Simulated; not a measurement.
Crystal: GdO.

```
Gd O
1.0
     2.80181    0.00000    0.00000
     0.00000    2.80181    0.00000
     0.00000    0.00000    2.80181
Gd O
1 1
Direct
  0.00000 0.00000 0.00000
  0.50000 0.50000 0.50000
```

The cell comes from a database or a generator and needn't be the stable form of this composition.

Base run:

| Property | Result |
| --- | --- |
| Program | unnamed code |
| Functional | r2SCAN |
| Potentials or basis | built-in PAW |
| Cutoff | 500 eV (not typed: the program's choice for these potentials) |
| k mesh | 9 × 9 × 9 |
| Occupations | fermi-dirac, width 0.05 eV |
| Spin | collinear spin, ferromagnetic start |
| Starting moments | [7.0, 0.0] μB |
| Hubbard terms | Gd f U = 1 eV |

Its results: band gap on the k mesh none (metal or under the smearing width); pressure 50.7 GPa; net moment 7.56 μB per cell; site moments Gd +7.14; O +0.00 μB.

Q: The run is repeated on the same cell with these changes: hubbard terms from Gd f U = 1 eV to Gd f U = 6 eV. What comes out?

A: Band gap on the k mesh none (metal or under the smearing width); pressure 53.6 GPa; net moment 7.60 μB per cell; site moments Gd +7.19; O -0.02 μB.

Caveats: the magnetic or orbital state may not be the lowest; the pressure on the cell as given is tens of GPa; spin-orbit coupling is left out, which moves the levels of the heavy elements; a cell with one magnetic atom can't hold antiferromagnetic order, which such compounds often take; the PAW data sets come from PBE, with cores solved anew for the run's functional, which leaves a small shift of forces and pressure.

Of two timed runs behind this (inputs of 2 atoms), the shorter took 7.9 s of wall time and the longer 8.5 s, on 2 threads of Arm Neoverse V2. Launch command: `dft run input.yaml --threads 2 --pin off --max-ram 5632MiB --backend cpu --events-out ev --progress --plain --runs-dir out`. The hosts were shared, so the times are rough. The program was a development build.
